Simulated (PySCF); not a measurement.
# C12H9NO2Te (SMILES c1coc(COc2cc3cnccc3[te]2)c1), step by step

We compute the energy along one coordinate (HF-D3(0)/STO-3G), then an energy scan (MP2/LANL2DZ) of C12H9NO2Te. The job is set up through a Python script.

Program for the calculation: PySCF 2.14.0.

### 1 Starting point

C12H9NO2Te: 25 atoms, total charge 0, spin state singlet. As SMILES, `c1coc(COc2cc3cnccc3[te]2)c1`. Geometry: a GFN2-xTB relaxation, a rough one for these elements and not checked as a minimum.

Some bond lengths: C1–C2 1.359 Å, C2–O3 1.344 Å, O3–C4 1.351 Å, C4–C5 1.495 Å, C5–O6 1.420 Å, O6–C7 1.350 Å, C7–C8 1.344 Å, C8–C9 1.432 Å, C9–C10 1.397 Å, C10–N11 1.315 Å, N11–C12 1.325 Å, C12–C13 1.386 Å, C9–C14 1.406 Å, C13–C14 1.383 Å, C7–Te15 2.104 Å, C14–Te15 2.106 Å. Some angles: C1–C2–O3 110.7°, C2–C1–C16 105.9°, C2–O3–C4 107.1°, O3–C4–C5 118.6°, O3–C4–C16 110.1°, C5–C4–C16 131.3°, C4–C5–O6 112.4°, C5–O6–C7 117.7°, O6–C7–C8 130.5°, O6–C7–Te15 114.8°.

### 2 An energy scan at HF-D3(0)/STO-3G (sfX2C, max memory mb 9920) (run 1)

start.xyz reads:

```xyz
25

C     -3.312310     1.165250     1.241920
C     -3.106720     1.765910     0.040320
O     -2.674190     0.874860    -0.867890
C     -2.605140    -0.323850    -0.248390
C     -2.125620    -1.505140    -1.028640
O     -1.066520    -2.190790    -0.377360
C      0.102600    -1.535580    -0.219110
C      0.484450    -0.317650    -0.638870
C      1.818840     0.085140    -0.310300
C      2.404080     1.306100    -0.655940
N      3.635900     1.640690    -0.338560
C      4.367760     0.774960     0.347710
C      3.906710    -0.467850     0.753330
C      2.611320    -0.818440     0.419750
Te     1.569490    -2.596270     0.853670
C     -2.986080    -0.200120     1.055140
H     -3.652150     1.627410     2.145420
H     -3.225750     2.779300    -0.287220
H     -1.815480    -1.176830    -2.028380
H     -2.914660    -2.257620    -1.123500
H     -0.151670     0.349450    -1.196570
H      1.842150     2.042690    -1.216500
H      5.373370     1.096760     0.582780
H      4.544010    -1.136460     1.311790
H     -3.024380    -0.981930     1.785390
```

run.py reads:

```python
# c1coc(COc2cc3cnccc3[te]2)c1
import numpy
from pyscf import gto
from scipy.spatial.transform import Rotation

system = gto.M(
    atom='start.xyz',
    max_memory=9920,
    basis='sto-3g',
    verbose=3,
)

x0 = system.atom_coords(unit='angstrom')
axis = x0[5] - x0[6]
r0 = 176.649  # dihedral 15-7-6-5 of the start, degrees
axis /= numpy.linalg.norm(axis)
dm = None
scan, good = [], []
for r in [0, 30, 60, 90, 120, 150, 180]:
    xyz = x0.copy()
    xyz[[0, 1, 2, 3, 4, 5, 15, 16, 17, 18, 19, 24]] = Rotation.from_rotvec(axis * numpy.radians(r - r0)).apply(x0[[0, 1, 2, 3, 4, 5, 15, 16, 17, 18, 19, 24]] - x0[5]) + x0[5]
    system.set_geom_(xyz, unit='angstrom')
    myscf = system.RHF()
    myscf = myscf.sfx2c1e()
    myscf.disp = 'd3zero'
    myscf.kernel(dm0=dm)
    dm = myscf.make_rdm1()
    etot = myscf.e_tot
    scan.append((r, etot))
    good.append(myscf.converged)
    print('dihedral = %.1f deg   E = %.8f Eh   converged: %s' % (r, etot, good[-1]))

e0 = min(e for r, e in scan)
print('angle   E - Emin (kcal/mol)')
for r, e in scan:
    print('%6.3f %10.3f' % (r, (e - e0) * 627.5095))
```

Launch:

```sh
$ OMP_NUM_THREADS=8 python run.py
```

Log:

```text
converged SCF energy = -7325.01647267715
dihedral = 0.0 deg   E = -7325.01647268 Eh   converged: True
converged SCF energy = -7325.00393404208
dihedral = 30.0 deg   E = -7325.00393404 Eh   converged: True
converged SCF energy = -7325.02067576325
dihedral = 60.0 deg   E = -7325.02067576 Eh   converged: True
converged SCF energy = -7325.03480398896
dihedral = 90.0 deg   E = -7325.03480399 Eh   converged: True
converged SCF energy = -7325.04156046226
dihedral = 120.0 deg   E = -7325.04156046 Eh   converged: True
converged SCF energy = -7325.04560285467
dihedral = 150.0 deg   E = -7325.04560285 Eh   converged: True
converged SCF energy = -7325.04831471632
dihedral = 180.0 deg   E = -7325.04831472 Eh   converged: True
angle   E - Emin (kcal/mol)
 0.000     19.981
30.000     27.849
60.000     17.344
90.000      8.478
120.000      4.238
150.000      1.702
180.000      0.000
```

Run time: 12 s. Hardware: 8 threads of AMD EPYC 7R43 (Zen 3), shared host; peak memory 0.33 GiB.

The scan, from its lowest point:

```tsv
Te15–C7–O6–C5 (°)	energy (kJ/mol)
0.000	83.6
30.000	116.5
60.000	72.6
90.000	35.5
120.000	17.7
150.000	7.1
180.000	0.0
```

### 3 The energy along one coordinate at MP2/LANL2DZ (core potential, max memory mb 9920) (run 2)

input.py reads:

```python
# c1coc(COc2cc3cnccc3[te]2)c1
import numpy
from pyscf import gto, mp
from scipy.spatial.transform import Rotation

mol = gto.M(
    atom='''
C     -3.312310     1.165250     1.241920
C     -3.106720     1.765910     0.040320
O     -2.674190     0.874860    -0.867890
C     -2.605140    -0.323850    -0.248390
C     -2.125620    -1.505140    -1.028640
O     -1.066520    -2.190790    -0.377360
C      0.102600    -1.535580    -0.219110
C      0.484450    -0.317650    -0.638870
C      1.818840     0.085140    -0.310300
C      2.404080     1.306100    -0.655940
N      3.635900     1.640690    -0.338560
C      4.367760     0.774960     0.347710
C      3.906710    -0.467850     0.753330
C      2.611320    -0.818440     0.419750
Te     1.569490    -2.596270     0.853670
C     -2.986080    -0.200120     1.055140
H     -3.652150     1.627410     2.145420
H     -3.225750     2.779300    -0.287220
H     -1.815480    -1.176830    -2.028380
H     -2.914660    -2.257620    -1.123500
H     -0.151670     0.349450    -1.196570
H      1.842150     2.042690    -1.216500
H      5.373370     1.096760     0.582780
H      4.544010    -1.136460     1.311790
H     -3.024380    -0.981930     1.785390
''',
    basis='lanl2dz',
    ecp={'Te': 'lanl2dz'},
    spin=0,
    max_memory=9920,
    verbose=3,
)

x0 = mol.atom_coords(unit='angstrom')
axis = x0[5] - x0[6]
r0 = 176.649  # dihedral 15-7-6-5 of the start, degrees
axis /= numpy.linalg.norm(axis)

scan, good = [], []
for r in [0, 30, 60, 90, 120, 150, 180]:
    xyz = x0.copy()
    xyz[[0, 1, 2, 3, 4, 5, 15, 16, 17, 18, 19, 24]] = Rotation.from_rotvec(axis * numpy.radians(r - r0)).apply(x0[[0, 1, 2, 3, 4, 5, 15, 16, 17, 18, 19, 24]] - x0[5]) + x0[5]
    mol.set_geom_(xyz, unit='angstrom')
    mf = mol.RHF()
    mf.kernel()
    pt = mp.MP2(mf).run()
    energy = pt.e_tot
    scan.append((r, energy))
    good.append(mf.converged)
    print('dihedral = %.1f deg   E = %.8f Eh   converged: %s' % (r, energy, good[-1]))

e0 = min(e for r, e in scan)
print('angle   E - Emin (kcal/mol)')
for r, e in scan:
    print('%6.3f %10.3f' % (r, (e - e0) * 627.5095))
```

Launch:

```sh
$ OMP_NUM_THREADS=8 python input.py
```

Log:

```text
converged SCF energy = -671.365349304692
E(RMP2) = -672.75391953095  E_corr = -1.38857022625801
E(SCS-RMP2) = -672.71727102485  E_corr = -1.35192172015838
dihedral = 0.0 deg   E = -672.75391953 Eh   converged: True
converged SCF energy = -671.35621706036
E(RMP2) = -672.746091989268  E_corr = -1.3898749289079
E(SCS-RMP2) = -672.708742922448  E_corr = -1.35252586208797
dihedral = 30.0 deg   E = -672.74609199 Eh   converged: True
converged SCF energy = -671.371811018514
E(RMP2) = -672.759668305276  E_corr = -1.38785728676154
E(SCS-RMP2) = -672.722858510892  E_corr = -1.35104749237778
dihedral = 60.0 deg   E = -672.75966831 Eh   converged: True
converged SCF energy = -671.381343469351
E(RMP2) = -672.765295396743  E_corr = -1.38395192739129
E(SCS-RMP2) = -672.729618205743  E_corr = -1.34827473639125
dihedral = 90.0 deg   E = -672.76529540 Eh   converged: True
converged SCF energy = -671.38780510194
E(RMP2) = -672.769284647768  E_corr = -1.38147954582846
E(SCS-RMP2) = -672.734173800985  E_corr = -1.34636869904469
dihedral = 120.0 deg   E = -672.76928465 Eh   converged: True
converged SCF energy = -671.391959902234
E(RMP2) = -672.773060433581  E_corr = -1.3811005313477
E(SCS-RMP2) = -672.73802496666  E_corr = -1.34606506442621
dihedral = 150.0 deg   E = -672.77306043 Eh   converged: True
converged SCF energy = -671.393803225237
E(RMP2) = -672.775420131306  E_corr = -1.38161690606885
E(SCS-RMP2) = -672.74024929236  E_corr = -1.34644606712312
dihedral = 180.0 deg   E = -672.77542013 Eh   converged: True
angle   E - Emin (kcal/mol)
 0.000     13.492
30.000     18.404
60.000      9.884
90.000      6.353
120.000      3.850
150.000      1.481
180.000      0.000
```

Run time: 32 s. Hardware: 8 threads of AMD EPYC 7R43 (Zen 3), shared host; peak memory 2.5 GiB.

The scan, from its lowest point:

```tsv
Te15–C7–O6–C5 (°)	energy (kJ/mol)
0.000	56.4
30.000	77.0
60.000	41.4
90.000	26.6
120.000	16.1
150.000	6.2
180.000	0.0
```
